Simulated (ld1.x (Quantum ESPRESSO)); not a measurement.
# A TM potential for radium, from input to tests

Aim: build the potential from the settings below, then test how well it stands in for the atom: other configurations, scattering, ghost states and the plane-wave cutoff that it needs.

Method: ld1.x (Quantum ESPRESSO) 7.5, PBE, scalar-relativistic.

### 1 Starting point

Typed settings, in words:

- element: radium (Ra, Z = 88)
- type: norm-conserving Troullier–Martins (Kleinman–Bylander form)
- frozen core: [Xe] 4f14 5d10 6s2
- valence charge: 8
- reference configuration: 6p6 6d0 7s2 7p0
- partial waves: 7s (bound): rc 4.05 bohr; 6p (bound): rc 2.55 bohr; 6d (bound, empty): rc 3.85 bohr
- local potential: the d channel
- core correction: not asked for

An earlier all-electron run gives the scale for the radii.

All-electron outer shells of the reference configuration (PBE, scalar-relativistic, ld1.x):

```csv
shell,level (eV),outermost node (bohr),outermost maximum (bohr)
5d,-69.20,0.46,0.88
6s,-34.97,0.86,1.53
6p,-16.58,0.98,1.84
7s,-3.28,2.00,4.10
6d,-1.31,1.22,3.03
7p,-1.01,2.56,5.74
```

### 2 Generation

Ra.in reads:

```
 &input
   title='Ra', zed=88., rel=1, dft='PBE', iswitch=3,
   config='[Rn] 6d0 7s2 7p0',
   nld=3, rlderiv=4.40, eminld=-3.0, emaxld=5.0, deld=0.02
 /
 &inputp
   pseudotype=2, tm=.true., lloc=2,
   nlcc=.false.,
   file_pseudopw='Ra.UPF', file_wfcaegen='ae.wfc', file_wfcncgen='nc.wfc', file_beta='beta', file_chi='chi'
 /
3
7S  1  0   2.00   0.00  4.05  4.05  0.0
6P  2  1   6.00   0.00  2.55  2.55  0.0
6D  3  2   0.00   0.00  3.85  3.85  0.0
 &test
   configts(1)='6p6 6d0 7s2 7p0'
 /
```

Run with:

```bash
ld1.x < Ra.in > Ra.out
```

The output, Ra.out (without the banner and most projector matrices):

```text
     Program LD1 v.7.5
     --------------------------- All-electron run ----------------------------

     Ra
     scalar relativistic calculation

     atomic number is 88.00
     dft =PBE   lsd =0 sic =0 latt =0  beta=0.20 tr2=1.0E-14
     Exchange-correlation= PBE
                           (   1   4   3   4   0   0   0)
     mesh =1287 r(mesh) =  99.25211 a.u. xmin = -7.00 dx = 0.01250
     1 Ry =  13.60569312 eV, c = 137.03599908

     n l     nl                  e(Ry)          e(Ha)          e(eV)
     1 0     1S 1( 2.00)     -7661.8001     -3830.9000   -104244.1007
     2 0     2S 1( 2.00)     -1408.0449      -704.0224    -19157.4268
     2 1     2P 1( 6.00)     -1185.7713      -592.8857    -16133.2409
     3 0     3S 1( 2.00)      -349.2708      -174.6354     -4752.0714
     3 1     3P 1( 6.00)      -286.8596      -143.4298     -3902.9231
     4 0     4S 1( 2.00)       -85.6922       -42.8461     -1165.9011
     4 1     4P 1( 6.00)       -65.2820       -32.6410      -888.2063
     3 2     3D 1(10.00)      -229.1484      -114.5742     -3117.7227
     5 0     5S 1( 2.00)       -17.8199        -8.9100      -242.4524
     5 1     5P 1( 6.00)       -11.7318        -5.8659      -159.6188
     4 2     4D 1(10.00)       -43.5338       -21.7669      -592.3069
     6 0     6S 1( 2.00)        -2.5699        -1.2850       -34.9655
     5 2     5D 1(10.00)        -5.0862        -2.5431       -69.2018
     4 3     4F 1(14.00)       -20.0286       -10.0143      -272.5029
     6 1     6P 1( 6.00)        -1.2185        -0.6093       -16.5790
     6 2     6D 1( 0.00)        -0.0964        -0.0482        -1.3116
     7 0     7S 1( 2.00)        -0.2412        -0.1206        -3.2814
     7 1     7P 1( 0.00)        -0.0741        -0.0371        -1.0087

     final scf error:  9.0E-16 reached in  35 iterations

     Etot =  -49948.629694 Ry,  -24974.314847 Ha, -679585.727526 eV

     Ekin =   57794.692121 Ry,   28897.346060 Ha,  786336.845134 eV
     Encl = -125675.026770 Ry,  -62837.513385 Ha,-1709895.847462 eV
     Eh   =   18804.243937 Ry,    9402.121968 Ha,  255844.772416 eV
     Exc  =    -872.538981 Ry,    -436.269491 Ha,  -11871.497613 eV

     normalization and overlap integrals

     s(1S/1S) =  1.000000  <r> =   0.0145  <r2> =    0.0003  r(max) =   0.0087
     s(2S/2S) =  1.000000  <r> =   0.0612  <r2> =    0.0044  r(max) =   0.0516
     s(2P/2P) =  1.000000  <r> =   0.0564  <r2> =    0.0039  r(max) =   0.0438
     s(3S/3S) =  1.000000  <r> =   0.1578  <r2> =    0.0285  r(max) =   0.1455
     s(3P/3P) =  1.000000  <r> =   0.1611  <r2> =    0.0301  r(max) =   0.1474
     s(4S/4S) =  1.000000  <r> =   0.3438  <r2> =    0.1333  r(max) =   0.3239
     s(4P/4P) =  1.000000  <r> =   0.3687  <r2> =    0.1543  r(max) =   0.3448
     s(3D/3D) =  1.000000  <r> =   0.1463  <r2> =    0.0250  r(max) =   0.1207
     s(5S/5S) =  1.000000  <r> =   0.7314  <r2> =    0.5980  r(max) =   0.6857
     s(5P/5P) =  1.000000  <r> =   0.8256  <r2> =    0.7653  r(max) =   0.7673
     s(4D/4D) =  1.000000  <r> =   0.3842  <r2> =    0.1700  r(max) =   0.3491
     s(6S/6S) =  1.000000  <r> =   1.6739  <r2> =    3.1346  r(max) =   1.5260
     s(5D/5D) =  1.000000  <r> =   0.9957  <r2> =    1.1296  r(max) =   0.8804
     s(4F/4F) =  1.000000  <r> =   0.3877  <r2> =    0.1772  r(max) =   0.3081
     s(6P/6P) =  1.000000  <r> =   2.0958  <r2> =    4.9617  r(max) =   1.8407
     s(6D/6D) =  1.000000  <r> =   4.3018  <r2> =   22.5470  r(max) =   3.0349
     s(7S/7S) =  1.000000  <r> =   4.7377  <r2> =   25.3693  r(max) =   4.0966
     s(7P/7P) =  1.000000  <r> =   6.9204  <r2> =   54.6808  r(max) =   5.7412

     ------------------------ End of All-electron run ------------------------

     --------------------- Generating NC pseudopotential ---------------------

      Generating local pot.: lloc=2, matching radius rcloc =   3.8500

      Wfc   7S  rcut= 4.046  Using Troullier-Martins method

      Wfc   6P  rcut= 2.580  Using Troullier-Martins method

     ------------------- End of pseudopotential generation -------------------

     [... the all-electron block is printed once more ...]


     Computing logarithmic derivative in   4.38826
     Computing logarithmic derivative in   4.38826
     Computing the partial wave expansion
     R is outside the sphere for l=    0 j= 0.00
     R is outside the sphere for l=    1 j= 0.00
       no projector for channel:   2

     ---------------------- Testing the pseudopotential ----------------------

     Ra
     scalar relativistic calculation

     atomic number is 88.00   valence charge is  8.00
     dft =PBE   lsd =0 sic =0 latt =0  beta=0.20 tr2=1.0E-14
     mesh =1287 r(mesh) =  99.25211 xmin = -7.00 dx = 0.01250

     n l     nl             e AE (Ry)        e PS (Ry)    De AE-PS (Ry)
     2 1     6P   1( 6.00)       -1.21853       -1.21854        0.00000
     3 2     6D   1( 0.00)       -0.09640       -0.09640        0.00000
     1 0     7S   1( 2.00)       -0.24118       -0.24118        0.00000
     3 1     7P   1( 0.00)       -0.07414       -0.07561        0.00147

     eps = 8.7E-15  iter = 33

     Etot =  -49948.629694 Ry,  -24974.314847 Ha, -679585.727526 eV
     Etotps =   -28.221115 Ry,     -14.110557 Ha,    -383.967829 eV

     Ekin =       8.062768 Ry,       4.031384 Ha,     109.699551 eV
     Encl =     -51.308918 Ry,     -25.654459 Ha,    -698.093398 eV
     Ehrt =      21.768315 Ry,      10.884157 Ha,     296.173009 eV
     Ecxc =      -4.565003 Ry,      -2.282501 Ha,     -62.110027 eV
     Epseu=      -2.178277 Ry,      -1.089138 Ha,     -29.636964 eV

     ---------------------- End of pseudopotential test ----------------------
```

Wall time 2.8 s (1 thread, shared host). This counts the later configuration tests of the new file too.

Partial waves on a coarse radial grid (AE all-electron, PS pseudo):

| r (bohr) | 6d AE | 6d PS | 7s AE | 7s PS |
| --- | --- | --- | --- | --- |
| 0.202 | 0.0614 | 0.0010 | -0.0517 | 0.0085 |
| 0.405 | 0.0499 | 0.0076 | 0.0279 | 0.0175 |
| 0.607 | -0.1534 | 0.0244 | 0.1552 | 0.0277 |
| 0.810 | -0.2044 | 0.0544 | 0.0230 | 0.0397 |
| 1.012 | -0.1296 | 0.0976 | -0.1462 | 0.0542 |
| 1.215 | -0.0052 | 0.1524 | -0.2385 | 0.0722 |
| 1.418 | 0.1225 | 0.2145 | -0.2428 | 0.0944 |
| 1.620 | 0.2334 | 0.2783 | -0.1848 | 0.1216 |
| 1.822 | 0.3223 | 0.3389 | -0.0922 | 0.1544 |
| 2.025 | 0.3895 | 0.3921 | 0.0142 | 0.1933 |
| 2.228 | 0.4372 | 0.4347 | 0.1195 | 0.2374 |
| 2.430 | 0.4687 | 0.4657 | 0.2152 | 0.2852 |
| 2.632 | 0.4878 | 0.4858 | 0.2978 | 0.3345 |
| 2.835 | 0.4975 | 0.4966 | 0.3662 | 0.3827 |
| 3.037 | 0.5001 | 0.4998 | 0.4203 | 0.4263 |
| 3.240 | 0.4976 | 0.4975 | 0.4616 | 0.4632 |
| 3.442 | 0.4913 | 0.4913 | 0.4913 | 0.4915 |
| 3.645 | 0.4824 | 0.4824 | 0.5111 | 0.5111 |
| 3.847 | 0.4717 | 0.4717 | 0.5225 | 0.5225 |
| 4.050 | 0.4595 | 0.4595 | 0.5267 | 0.5267 |
| 4.252 | 0.4462 | 0.4462 | 0.5249 | 0.5249 |
| 4.455 | 0.4319 | 0.4319 | 0.5179 | 0.5179 |
| 4.658 | 0.4170 | 0.4170 | 0.5068 | 0.5068 |
| 4.860 | 0.4015 | 0.4015 | 0.4923 | 0.4923 |
| 5.062 | 0.3857 | 0.3857 | 0.4751 | 0.4751 |
| 5.265 | 0.3695 | 0.3695 | 0.4557 | 0.4557 |

### 3 Testing the new file in other configurations

Ra.test.in reads:

```
 &input
   title='Ra', zed=88., rel=1, dft='PBE', iswitch=2,
   config='[Rn] 6d0 7s2 7p0'
 /
 &test
   file_pseudo='Ra.UPF', nconf=8,
   configts(1)='6p6 6d0 7s2 7p0',
   configts(2)='6p6 6d0 7s1 7p0',
   configts(3)='6p6 6d0 7s0 7p0',
   configts(4)='6p6 6d0 7s1.5 7p0',
   configts(5)='6p6 6d1 7s0 7p0',
   configts(6)='6p6 6d0 7s0 7p2',
   configts(7)='6p6 6d0.5 7s1.5 7p0',
   configts(8)='6p6 6d0 7s0 7p1'
 /
```

Run with:

```bash
ld1.x < Ra.test.in > Ra.test.out
```

Ra.test.out, the pseudopotential blocks, each with the warnings that came before it:

```text
     ---------------------- Testing the pseudopotential ----------------------

     Ra
     scalar relativistic calculation

     atomic number is 88.00   valence charge is  8.00
     dft =PBE   lsd =0 sic =0 latt =0  beta=0.20 tr2=1.0E-14
     mesh =1287 r(mesh) =  99.25211 xmin = -7.00 dx = 0.01250

     n l     nl             e AE (Ry)        e PS (Ry)    De AE-PS (Ry)
     2 1     6P   1( 6.00)       -1.21853       -1.21854        0.00000
     3 2     6D   1( 0.00)       -0.09640       -0.09640        0.00000
     1 0     7S   1( 2.00)       -0.24118       -0.24118        0.00000
     3 1     7P   1( 0.00)       -0.07414       -0.07561        0.00147

     eps = 9.2E-15  iter =102

     Etot =  -49948.629694 Ry,  -24974.314847 Ha, -679585.727526 eV
     Etotps =   -28.221115 Ry,     -14.110557 Ha,    -383.967829 eV

     Ekin =       8.062768 Ry,       4.031384 Ha,     109.699551 eV
     Encl =     -51.308918 Ry,     -25.654459 Ha,    -698.093398 eV
     Ehrt =      21.768315 Ry,      10.884157 Ha,     296.173009 eV
     Ecxc =      -4.565003 Ry,      -2.282501 Ha,     -62.110027 eV
     Epseu=      -2.178277 Ry,      -1.089138 Ha,     -29.636964 eV

     ---------------------- End of pseudopotential test ----------------------

     BEWARE! Errors in PS-KS equations
     Warning: n=1, l=0 expected 0 nodes, found 1
     Warning: n=2, l=1 expected 0 nodes, found 1
     ---------------------- Testing the pseudopotential ----------------------

     Ra
     [...]
     n l     nl             e AE (Ry)        e PS (Ry)    De AE-PS (Ry)
     2 1     6P   1( 6.00)       -1.63136       -2.09615        0.46479  !
     3 2     6D   1( 0.00)       -0.44988       -0.34041       -0.10947  !
     1 0     7S   1( 1.00)       -0.56642       -0.56642        0.00000
     3 1     7P   1( 0.00)       -0.34223       -0.30116       -0.04107  !

     eps = 2.7E-16  iter = 12

     Etot =  -49948.229465 Ry,  -24974.114732 Ha, -679580.282135 eV
     Etotps =   -27.643571 Ry,     -13.821786 Ha,    -376.109946 eV
     dEtot_ae =       0.400229 Ry
     dEtot_ps =       0.577544 Ry,   Delta E=      -0.177315 Ry

     [...]
     ---------------------- End of pseudopotential test ----------------------

     ---------------------- Testing the pseudopotential ----------------------

     Ra
     [...]
     n l     nl             e AE (Ry)        e PS (Ry)    De AE-PS (Ry)
     2 1     6P   1( 6.00)       -2.10639       -2.09615       -0.01024  !
     3 2     6D   1( 0.00)       -0.85801       -0.85290       -0.00511  !
     1 0     7S   1( 0.00)       -0.92561       -1.08059        0.15498  !
     3 1     7P   1( 0.00)       -0.63317       -0.63721        0.00404

     eps = 7.7E-16  iter =  7

     Etot =  -49947.483654 Ry,  -24973.741827 Ha, -679570.134856 eV
     Etotps =   -27.077153 Ry,     -13.538576 Ha,    -368.403431 eV
     dEtot_ae =       1.146040 Ry
     dEtot_ps =       1.143962 Ry,   Delta E=       0.002078 Ry

     [...]
     ---------------------- End of pseudopotential test ----------------------

     Warning: convergence not achieved
     ---------------------- Testing the pseudopotential ----------------------

     Ra
     [...]
     n l     nl             e AE (Ry)        e PS (Ry)    De AE-PS (Ry)
     2 1     6P   1( 6.00)       -1.41592       -1.41714        0.00121
     3 2     6D   1( 0.00)       -0.26505       -0.26585        0.00080
     1 0     7S   1( 1.50)       -0.39858       -0.39905        0.00047
     3 1     7P   1( 0.00)       -0.20243       -0.20509        0.00265

     eps = 2.4E-09  iter =201

     Etot =  -49948.470269 Ry,  -24974.235134 Ha, -679583.558436 eV
     Etotps =   -28.061504 Ry,     -14.030752 Ha,    -381.796211 eV
     dEtot_ae =       0.159425 Ry
     dEtot_ps =       0.159611 Ry,   Delta E=      -0.000186 Ry

     [...]
     ---------------------- End of pseudopotential test ----------------------

     ---------------------- Testing the pseudopotential ----------------------

     Ra
     [...]
     n l     nl             e AE (Ry)        e PS (Ry)    De AE-PS (Ry)
     2 1     6P   1( 6.00)       -1.56466       -1.55680       -0.00786  !
     3 2     6D   1( 1.00)       -0.40653       -0.40478       -0.00175
     1 0     7S   1( 0.00)       -0.53072       -0.53093        0.00022
     3 1     7P   1( 0.00)       -0.31751       -0.31967        0.00216

     eps = 6.4E-16  iter =  9

     Etot =  -49948.109350 Ry,  -24974.054675 Ha, -679578.647888 eV
     Etotps =   -27.699347 Ry,     -13.849673 Ha,    -376.868810 eV
     dEtot_ae =       0.520344 Ry
     dEtot_ps =       0.521768 Ry,   Delta E=      -0.001425 Ry

     [...]
     ---------------------- End of pseudopotential test ----------------------

     ---------------------- Testing the pseudopotential ----------------------

     Ra
     [...]
     n l     nl             e AE (Ry)        e PS (Ry)    De AE-PS (Ry)
     2 1     6P   1( 6.00)       -1.40554       -1.39079       -0.01475  !
     3 2     6D   1( 0.00)       -0.21885       -0.21290       -0.00595  !
     1 0     7S   1( 0.00)       -0.33993       -0.33993        0.00000
     3 1     7P   1( 2.00)       -0.15347       -0.15348        0.00001

     eps = 9.1E-15  iter = 13

     Etot =  -49948.276131 Ry,  -24974.138065 Ha, -679580.917059 eV
     Etotps =   -27.872051 Ry,     -13.936026 Ha,    -379.218574 eV
     dEtot_ae =       0.353563 Ry
     dEtot_ps =       0.349064 Ry,   Delta E=       0.004499 Ry

     [...]
     ---------------------- End of pseudopotential test ----------------------

     ---------------------- Testing the pseudopotential ----------------------

     Ra
     [...]
     n l     nl             e AE (Ry)        e PS (Ry)    De AE-PS (Ry)
     2 1     6P   1( 6.00)       -1.20190       -1.19856       -0.00334
     3 2     6D   1( 0.50)       -0.08846       -0.08780       -0.00066
     1 0     7S   1( 1.50)       -0.23432       -0.23428       -0.00005
     3 1     7P   1( 0.00)       -0.07231       -0.07347        0.00115

     eps = 5.1E-15  iter = 82

     Etot =  -49948.557130 Ry,  -24974.278565 Ha, -679584.740251 eV
     Etotps =   -28.148268 Ry,     -14.074134 Ha,    -382.976690 eV
     dEtot_ae =       0.072563 Ry
     dEtot_ps =       0.072847 Ry,   Delta E=      -0.000284 Ry

     [...]
     ---------------------- End of pseudopotential test ----------------------

     ---------------------- Testing the pseudopotential ----------------------

     Ra
     [...]
     n l     nl             e AE (Ry)        e PS (Ry)    De AE-PS (Ry)
     2 1     6P   1( 6.00)       -1.72288       -1.70945       -0.01344  !
     3 2     6D   1( 0.00)       -0.51430       -0.50837       -0.00592  !
     1 0     7S   1( 0.00)       -0.61904       -0.61904        0.00000
     3 1     7P   1( 1.00)       -0.39418       -0.39504        0.00085

     eps = 6.3E-16  iter = 12

     Etot =  -49948.004637 Ry,  -24974.002319 Ha, -679577.223198 eV
     Etotps =   -27.600111 Ry,     -13.800055 Ha,    -375.518640 eV
     dEtot_ae =       0.625057 Ry
     dEtot_ps =       0.621004 Ry,   Delta E=       0.004053 Ry

     [...]
     ---------------------- End of pseudopotential test ----------------------
```

1 test gave no usable energy difference (6p6 6d0 7s1 7p0).

The tests as a table, with energies relative to 6p6 6d0 7s2 7p0. A star marks tests that logged a warning.

```csv
valence configuration,charge,ΔE all-electron (eV),error AE − PS (meV)
6p6 6d0 7s0 7p0,+2,15.593,+28
6p6 6d0 7s1.5 7p0 *,+0.5,2.169,-2.5
6p6 6d1 7s0 7p0,+1,7.080,-19
6p6 6d0 7s0 7p2,0,4.810,+61
6p6 6d0.5 7s1.5 7p0,0,0.987,-3.9
6p6 6d0 7s0 7p1,+1,8.504,+55
```

### 4 Does it scatter like the atom?

Taken from the files of the generation run. The phase is arctan(r·u′/u) with u = r·R, unwrapped, with energies in Ry. A pole is an energy at which the radial function vanishes at the test radius. The pseudo phase is shifted by a multiple of π to meet the all-electron one at the reference energy. Levels narrower than the energy grid can be missing from the poles. The last column is the largest difference on the grid between −1 and +1 Ry.

| channel | radius (bohr) | reference (Ry) | poles AE | poles PS | window around the reference with phases within 0.05 rad (Ry) | largest difference near zero (rad) |
| --- | --- | --- | --- | --- | --- | --- |
| s | 4.39 | -0.24 | 0.56, 3.97 | -0.45, 0.58, 3.03 | n/a | n/a |
| p | 4.39 | -1.22 | -1.19, 1.39 | -1.19, 1.29, 4.31 | below 0.1 | 0.073 |
| d | 4.39 | -0.10 | 0.26, 2.79 | 0.26, 2.63 | below 1.0 | 0.014 |

Phases (rad) along the scan:

| E (Ry) | s AE | s PS | d AE | d PS |
| --- | --- | --- | --- | --- |
| -3.00 | 1.425 | 1.427 | 1.436 | 1.436 |
| -2.52 | -1.710 | 1.411 | 1.423 | 1.423 |
| -2.04 | -1.751 | 1.387 | 1.405 | 1.405 |
| -1.56 | -1.789 | 1.349 | 1.379 | 1.379 |
| -1.08 | -1.863 | 1.272 | 1.332 | 1.332 |
| -0.60 | -2.108 | 1.006 | 1.213 | 1.213 |
| -0.12 | -4.056 | -4.051 | -0.382 | -0.382 |
| 0.36 | -4.644 | -4.638 | -1.632 | -1.634 |
| 0.84 | -4.781 | -4.781 | -1.876 | -1.890 |
| 1.32 | -4.903 | -4.929 | -3.128 | -3.384 |
| 1.80 | -5.243 | -5.892 | -4.455 | -4.496 |
| 2.28 | -7.232 | -7.643 | -4.632 | -4.654 |
| 2.76 | -7.674 | -7.807 | -4.708 | -4.730 |
| 3.24 | -7.779 | -7.885 | -4.766 | -4.800 |
| 3.72 | -7.833 | -7.969 | -4.838 | -4.924 |
| 4.20 | -7.872 | -8.212 | -5.009 | -5.810 |
| 4.68 | -7.911 | -10.468 | -6.621 | -7.588 |

### 5 Cutoff and ghost test in a Bessel basis

This step uses the generator's waves and projectors in a separate script. Basis: spherical Bessel functions vanishing at 20 bohr, q² up to the cutoff; potential fixed at the reference.

All-electron valence levels (Ry): 7s -0.2412, 6p -1.2185, 7p -0.0741, 6d -0.0964. The lowest levels of each channel (Ry) by cutoff; the last column sums, over occupied levels, occupation times the distance from the level at 400 Ry. A positive value at high cutoff is not a bound level.

| cutoff (Ry) | s #1 | s #2 | p #1 | p #2 | d #1 | f #1 | Σ f·Δε (mRy) |
| --- | --- | --- | --- | --- | --- | --- | --- |
| 8 | -0.4434 | -0.2411 | -1.2002 | -0.0748 | -0.0963 | 0.0832 | 110.3 |
| 10 | -0.4435 | -0.2411 | -1.2034 | -0.0748 | -0.0964 | 0.0832 | 90.8 |
| 12 | -0.4441 | -0.2412 | -1.2098 | -0.0750 | -0.0964 | 0.0832 | 52.7 |
| 15 | -0.4445 | -0.2412 | -1.2165 | -0.0754 | -0.0964 | 0.0832 | 12.1 |
| 18 | -0.4445 | -0.2412 | -1.2177 | -0.0754 | -0.0964 | 0.0832 | 4.7 |
| 21 | -0.4445 | -0.2412 | -1.2179 | -0.0754 | -0.0964 | 0.0832 | 4.0 |
| 25 | -0.4445 | -0.2412 | -1.2180 | -0.0754 | -0.0964 | 0.0832 | 3.0 |
| 30 | -0.4445 | -0.2412 | -1.2184 | -0.0755 | -0.0964 | 0.0832 | 1.0 |
| 35 | -0.4445 | -0.2412 | -1.2185 | -0.0755 | -0.0964 | 0.0832 | 0.2 |
| 40 | -0.4445 | -0.2412 | -1.2185 | -0.0755 | -0.0964 | 0.0832 | 0.1 |
| 400 | -0.4445 | -0.2412 | -1.2185 | -0.0755 | -0.0964 | 0.0832 | 0.0 |

The sum stays within 10 mRy from 18 Ry and within 1 mRy from 30 Ry. The sum leaves out empty levels, which can need more. Ghost test: ghost state, bound below the all-electron valence or empty levels of the same l: s at -6.0 eV.

### 6 Summary of results

```
                                                quantity                                           value
               cutoffs for 10 and 1 mRy, occupied levels                                 18 Ry and 30 Ry
                                            bound ghosts                                   s at -6.05 eV
                            largest test error (AE − PS)  +61 meV, for 6p6 6d0 7s0 7p2 (1 test unsolved)
largest phase difference near zero energy, channels read                                       0.073 rad
```

What this shows: It has a bound ghost (s), a state that the atom doesn't have, and that rules the file out. By total energies transferability is fair where solved: the largest error is 61 meV on 4.8 eV, for 6p6 6d0 7s0 7p2. Of the tests 1 gave no usable energy difference, which is a warning in itself. It counts as soft on the atom at that tolerance, with 18 Ry needed at the looser tolerance. The slowest occupied level is 6p: taken alone it needs 18 Ry to come within 1 mRy, against 6 Ry or less for 7s. Of the channels read, p scatters worst near zero energy, by up to 0.07 rad. The pseudo curves have a pole with no partner nearby in the atom's: s at -0.45 Ry.
